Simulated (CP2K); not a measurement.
# GeSiH4F (SMILES F[SiH][GeH3]): GFN2-xTB

What is the vertical ionisation energy of GeSiH4F at GFN2-xTB? 

The results are computed with CP2K 2026.2.

2 further runs of the same task are left out: 2 set aside as unsound or not needed.

### 1 The molecule

The species is GeSiH4F (7 atoms), meant as a doublet with charge 0. As SMILES, `F[SiH][GeH3]`. The shape is that of a PBE0-D4/def2-TZVP optimisation.

Bond lengths: F1–Si2 1.610 Å, Si2–Ge3 2.386 Å, Si2–H4 1.494 Å, Ge3–H5 1.538 Å, Ge3–H6 1.535 Å, Ge3–H7 1.540 Å. Angles: F1–Si2–Ge3 110.1°, F1–Si2–H4 106.6°, Ge3–Si2–H4 113.1°, Si2–Ge3–H5 107.6°, Si2–Ge3–H6 109.9°, Si2–Ge3–H7 112.2°, H5–Ge3–H6 109.0°, H5–Ge3–H7 109.1°, H6–Ge3–H7 109.0°.

### 2 Energy and gradient at GFN2-xTB

The input, run.inp:

```
&GLOBAL
 PROJECT_NAME run
 RUN_TYPE ENERGY_FORCE
 PRINT_LEVEL MEDIUM
&END GLOBAL

&FORCE_EVAL
 METHOD QS
 &DFT
  MULTIPLICITY 2
  UKS T
  &QS
   METHOD XTB
   EPS_DEFAULT 1.0E-10
   &XTB
    GFN_TYPE TBLITE
    &TBLITE
     METHOD GFN2
    &END TBLITE
    CHECK_ATOMIC_CHARGES F
   &END XTB
  &END QS
  &POISSON
   PERIODIC NONE
   POISSON_SOLVER ANALYTIC
  &END POISSON
  &SCF
   SCF_GUESS ATOMIC
   EPS_SCF 1.0E-06
   MAX_SCF 150
   ADDED_MOS 2
   &DIAGONALIZATION
    ALGORITHM STANDARD
   &END DIAGONALIZATION
   &MIXING
    METHOD DIRECT_P_MIXING
    ALPHA 0.4
   &END MIXING
   &SMEAR ON
    METHOD FERMI_DIRAC
    ELECTRONIC_TEMPERATURE [K] 300
   &END SMEAR
  &END SCF
  &PRINT
   &MOMENTS
    PERIODIC F
    REFERENCE COM
    MAX_MOMENT 1
   &END MOMENTS
   &MO ON
    ENERGIES T
    OCCUPATION_NUMBERS T
    NDIGITS 6
    &EACH
     QS_SCF 0
    &END EACH
    ADD_LAST NUMERIC
   &END MO
   &HIRSHFELD OFF
   &END HIRSHFELD
  &END PRINT
 &END DFT
 &SUBSYS
  &CELL
   ABC 10.7 12.1 10.9
   PERIODIC NONE
  &END CELL
  &COORD
   F     -0.828200    -1.797600     1.409500
   Si    -0.880400    -1.140500    -0.059400
   Ge     0.333800     0.913400    -0.081600
   H     -0.325400    -2.158700    -1.001700
   H      0.289700     1.465200    -1.516000
   H     -0.331000     1.924700     0.863100
   H      1.802700     0.725500     0.340400
  &END COORD
  &TOPOLOGY
   &CENTER_COORDINATES
   &END CENTER_COORDINATES
  &END TOPOLOGY
 &END SUBSYS
 &PRINT
  &FORCES ON
  &END FORCES
 &END PRINT
&END FORCE_EVAL
```

On the command line:

```console
$ OMP_NUM_THREADS=1 cp2k.psmp -i run.inp -o run.out
```

The log of the run:

```text
CP2K| version string:                                       CP2K version 2026.2
[...]
 GLOBAL| Method name                                                        CP2K
[...]
 GLOBAL| Run type                                                   ENERGY_FORCE
[...]
                             - Atoms:                                          7
[...]
                             - Spherical basis functions:                     26
[...]
 Number of electrons:                                                         10
[...]
  *** SCF run converged in    19 steps ***
[...]
  Fermi energy:                                                -0.30368357297503
[...]
 TB_DIPOLE| Moment [Debye]         -0.89136420       0.02944519      -1.41409462
 TB_DIPOLE| Derivative [a.u.]       0.00000000       0.00000000       0.00000000
[...]
 ENERGY| Total FORCE_EVAL ( QS ) energy [hartree]            -10.434112015331880
 FORCES| Atomic forces [hartree/bohr]
 FORCES|   Atom     x               y               z               |f|
 FORCES|      1  2.96952747E-03 -4.78120303E-03  6.02486516E-03   8.24481631E-03
 FORCES|      2  4.71537588E-03  1.02498482E-02 -1.74452551E-02   2.07757330E-02
 FORCES|      3 -6.65166704E-03 -1.26879434E-02  1.62580775E-03   1.44177610E-02
 FORCES|      4 -3.12623969E-03  3.73480453E-03  9.28728936E-03   1.04869387E-02
 FORCES|      5  2.48295522E-03 -3.63213863E-04  1.09021990E-02   1.11872666E-02
 FORCES|      6  7.26598529E-03 -2.67574545E-03 -7.11052432E-03   1.05125502E-02
 FORCES|      7 -7.65593714E-03  6.52345304E-03 -3.28438181E-03   1.05809251E-02
 FORCES| Sum     5.37764278E-17  1.03216047E-16 -1.43548368E-16
 FORCES| Total atomic force                                       1.84801489E-16
[...]
```

Run time: 1.2 s. Hardware: 1 thread of Intel Xeon Platinum 8259CL at 2.50GHz (Skylake/Cascade Lake), shared host; peak memory 0.19 GiB.

### 3 The singlet cation

The input, gas.inp:

```
&GLOBAL
   PROJECT gas
   RUN_TYPE ENERGY_FORCE
   PRINT_LEVEL MEDIUM
&END GLOBAL

&FORCE_EVAL
   METHOD Quickstep
   &DFT
      CHARGE 1
      MULTIPLICITY 1
      &QS
         METHOD XTB
         EPS_DEFAULT 1.0E-10
         &XTB
            GFN_TYPE TBLITE
            &TBLITE
               METHOD GFN2
            &END TBLITE
            CHECK_ATOMIC_CHARGES F
         &END XTB
      &END QS
      &POISSON
         PERIODIC NONE
         POISSON_SOLVER ANALYTIC
      &END POISSON
      &SCF
         SCF_GUESS ATOMIC
         EPS_SCF 1.0E-06
         MAX_SCF 150
         ADDED_MOS 4
         &DIAGONALIZATION
            ALGORITHM STANDARD
         &END DIAGONALIZATION
         &MIXING
            METHOD DIRECT_P_MIXING
            ALPHA 0.4
         &END MIXING
         &SMEAR ON
            METHOD FERMI_DIRAC
            ELECTRONIC_TEMPERATURE [K] 300
         &END SMEAR
      &END SCF
      &PRINT
         &MOMENTS
            PERIODIC F
            REFERENCE COM
            MAX_MOMENT 1
         &END MOMENTS
         &MO ON
            ENERGIES T
            OCCUPATION_NUMBERS T
            NDIGITS 6
            &EACH
               QS_SCF 0
            &END EACH
            ADD_LAST NUMERIC
         &END MO
         &HIRSHFELD OFF
         &END HIRSHFELD
      &END PRINT
   &END DFT
   &SUBSYS
      &CELL
         ABC [angstrom] 10.7 12.1 10.9
         PERIODIC NONE
      &END CELL
      &COORD
         F     -0.828200    -1.797600     1.409500
         Si    -0.880400    -1.140500    -0.059400
         Ge     0.333800     0.913400    -0.081600
         H     -0.325400    -2.158700    -1.001700
         H      0.289700     1.465200    -1.516000
         H     -0.331000     1.924700     0.863100
         H      1.802700     0.725500     0.340400
      &END COORD
      &TOPOLOGY
         &CENTER_COORDINATES
         &END CENTER_COORDINATES
      &END TOPOLOGY
   &END SUBSYS
   &PRINT
      &FORCES ON
      &END FORCES
   &END PRINT
&END FORCE_EVAL
```

On the command line:

```console
$ OMP_NUM_THREADS=1 cp2k.psmp -i gas.inp > gas.out 2>&1
```

The log of the run:

```text
CP2K| version string:                                       CP2K version 2026.2
[...]
 GLOBAL| Method name                                                        CP2K
[...]
 GLOBAL| Run type                                                   ENERGY_FORCE
[...]
                             - Atoms:                                          7
[...]
                             - Spherical basis functions:                     26
[...]
 Number of electrons:                                                         18
[...]
  *** SCF run converged in    24 steps ***
[...]
  Fermi energy:                                                -0.57911104338312
[...]
 TB_DIPOLE| Moment [Debye]         -0.90087159      -1.52409323      -2.25311230
 TB_DIPOLE| Derivative [a.u.]       0.00000000       0.00000000       0.00000000
[...]
 ENERGY| Total FORCE_EVAL ( QS ) energy [hartree]            -10.005201761382274
 FORCES| Atomic forces [hartree/bohr]
 FORCES|   Atom     x               y               z               |f|
 FORCES|      1 -6.94670047E-03  6.39890046E-03 -1.98611056E-02   2.19924098E-02
 FORCES|      2  3.19136103E-02 -1.52259890E-02  1.20695299E-02   3.73628535E-02
 FORCES|      3 -1.26230658E-05  2.66813338E-02 -5.64207222E-04   2.66873015E-02
 FORCES|      4 -1.57330592E-02  1.49729304E-04  6.66736013E-03   1.70881614E-02
 FORCES|      5 -9.26035047E-04 -5.59558540E-03  8.48861001E-03   1.02090458E-02
 FORCES|      6  3.09098435E-03 -6.28007398E-03 -4.96983309E-03   8.58444840E-03
 FORCES|      7 -1.13861769E-02 -6.12831519E-03 -1.83035415E-03   1.30595355E-02
 FORCES| Sum     5.55111512E-17  8.67361738E-18 -2.86229374E-17
 FORCES| Total atomic force                                       6.30554684E-17
[...]
```

Run time: 1.2 s. Hardware: 1 thread of Intel Xeon Platinum 8259CL at 2.50GHz (Skylake/Cascade Lake), shared host; peak memory 0.19 GiB.

### 4 Results

At GFN2-xTB:

```
                                                  quantity         value
                             doublet GeSiH4F: total energy  -10.43411 Eh
doublet GeSiH4F: dipole moment (from atomic charges alone)        1.67 D
       doublet GeSiH4F: HOMO energy (highest over α and β)      -8.52 eV
        doublet GeSiH4F: LUMO energy (lowest over α and β)      -8.01 eV
                 doublet GeSiH4F: largest force on an atom    1.068 eV/Å
                              singlet cation: total energy  -10.00520 Eh
                               singlet cation: HOMO energy     -17.02 eV
                               singlet cation: LUMO energy     -14.86 eV
                             singlet cation: HOMO–LUMO gap       2.16 eV
                  singlet cation: largest force on an atom    1.921 eV/Å
        vertical ionisation energy (to the singlet cation)     11.671 eV
```

**Reading.** The vertical ionisation energy comes to 11.67 eV (269 kcal/mol). The largest force (doublet GeSiH4F) is 1.07 eV/Å: the shape isn't a stationary point for this species at this level. Only the singlet of the ionised species was computed; a triplet could lie lower. No empirical shift is applied, and without it xTB methods put this difference several eV too high. The dipole (doublet GeSiH4F) comes from point charges on the atoms alone, without atomic dipoles, so it is partial.
